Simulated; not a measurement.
# W6O17: the cost of one run

Program: an electronic-structure code. Level of theory: DFT, PBE, plane-wave PAW, default files, scalar-relativistic. These are calculated values, not measurements.

## (1) The starting structure

Symmetry: C2/m, No. 12, monoclinic system. Conventional cell: a = 14.806 Å, b = 7.613 Å, c = 7.403 Å, α = 90.00°, β = 120.00°, γ = 90.00°. Around W (site symmetry -1) lie 6 O at 1.90 to 1.91 Å. W (site symmetry 2) is surrounded by 5 O at 1.90 to 1.91 Å. W (site symmetry 2) is surrounded by 6 O at 1.90 to 1.91 Å. O (site symmetry 1) has 2 W at 1.91 Å as nearest neighbours. Around O (site symmetry 2/m) lie 2 W at 1.90 Å. Only part of the 10 independent sites is listed.

Structure file:

```cif
data_structure
_symmetry_space_group_name_H-M 'P 1'
_symmetry_Int_Tables_number 1
_cell_length_a 8.3242
_cell_length_b 8.3242
_cell_length_c 7.4029
_cell_angle_alpha 63.598
_cell_angle_beta 63.598
_cell_angle_gamma 100.740
_cell_volume 361.31
loop_
_atom_site_label
_atom_site_type_symbol
_atom_site_fract_x
_atom_site_fract_y
_atom_site_fract_z
_atom_site_occupancy
W1 W 0.00000 0.00000 0.50000 1
W2 W 0.50000 0.50000 0.00000 1
W3 W 0.25000 0.75000 0.25000 1
W4 W 0.75000 0.25000 0.75000 1
W5 W 0.75000 0.25000 0.25000 1
W6 W 0.25000 0.75000 0.75000 1
O1 O 0.10711 0.89289 0.32134 1
O2 O 0.60711 0.39289 0.82134 1
O3 O 0.10711 0.89289 0.67866 1
O4 O 0.60711 0.39289 0.17866 1
O5 O 0.89289 0.10711 0.67866 1
O6 O 0.39289 0.60711 0.17866 1
O7 O 0.71423 0.28577 0.50000 1
O8 O 0.21423 0.78577 0.00000 1
O9 O 0.00000 0.50000 0.50000 1
O10 O 0.00000 0.50000 0.00000 1
O11 O 0.50000 0.00000 0.50000 1
O12 O 0.25000 0.25000 0.25000 1
O13 O 0.75000 0.75000 0.75000 1
O14 O 0.28577 0.71423 0.50000 1
O15 O 0.78577 0.21423 0.00000 1
O16 O 0.89289 0.10711 0.32134 1
O17 O 0.39289 0.60711 0.82134 1
```

The vacant site is at (0.500, 0.000, 0.000) in fractional coordinates of the input's cell.

## (2) First run, atoms as given

Contents of input.yaml:

```yaml
crystal:
  lattice:
    - [-3.7014676423, 6.411130019, 3.80639012]
    - [7.4029352846, 0.0, 3.80639012]
    - [3.7014676423, 6.411130019, 0.0]
  atoms:
    - { symbol: W, position: [0.0, 0.0, 0.5] }
    - { symbol: W, position: [0.5, 0.5, 0.0] }
    - { symbol: W, position: [0.25, 0.75, 0.25] }
    - { symbol: W, position: [0.75, 0.25, 0.75] }
    - { symbol: W, position: [0.75, 0.25, 0.25] }
    - { symbol: W, position: [0.25, 0.75, 0.75] }
    - { symbol: O, position: [0.10711388, 0.89288612, 0.32134164] }
    - { symbol: O, position: [0.60711388, 0.39288612, 0.82134164] }
    - { symbol: O, position: [0.10711388, 0.89288612, 0.67865836] }
    - { symbol: O, position: [0.60711388, 0.39288612, 0.17865836] }
    - { symbol: O, position: [0.89288612, 0.10711388, 0.67865836] }
    - { symbol: O, position: [0.39288612, 0.60711388, 0.17865836] }
    - { symbol: O, position: [0.71422776, 0.28577224, 0.5] }
    - { symbol: O, position: [0.21422776, 0.78577224, 0.0] }
    - { symbol: O, position: [0.0, 0.5, 0.5] }
    - { symbol: O, position: [0.0, 0.5, 0.0] }
    - { symbol: O, position: [0.5, 0.0, 0.5] }
    - { symbol: O, position: [0.25, 0.25, 0.25] }
    - { symbol: O, position: [0.75, 0.75, 0.75] }
    - { symbol: O, position: [0.28577224, 0.71422776, 0.5] }
    - { symbol: O, position: [0.78577224, 0.21422776, 0.0] }
    - { symbol: O, position: [0.89288612, 0.10711388, 0.32134164] }
    - { symbol: O, position: [0.39288612, 0.60711388, 0.82134164] }
total_charge: 2
kpoints:
  mp_grid: { grid: [4, 4, 4] }
scf:
  occupations: { method: fermi_dirac, width: 0.01 }
hamiltonian:
  xc: pbe
  pseudopotentials: { kind: paw }
output:
  forces: true
  stress: true
  populations: true
  efg: { quadrupole_moments_barn: { O: -0.02558 }, contact_densities: true }
```

The run is started by

```sh
$ dft run input.yaml --threads 1 --pin off --max-ram 3072MiB --backend cpu --events-out ev --progress --plain --runs-dir out
```

Q: Estimate wall time and peak memory on 1 thread of Intel Xeon Platinum 8259CL at 2.50GHz (Skylake/Cascade Lake), shared host.

About 1.8 min, with a peak of 1.1 GiB.
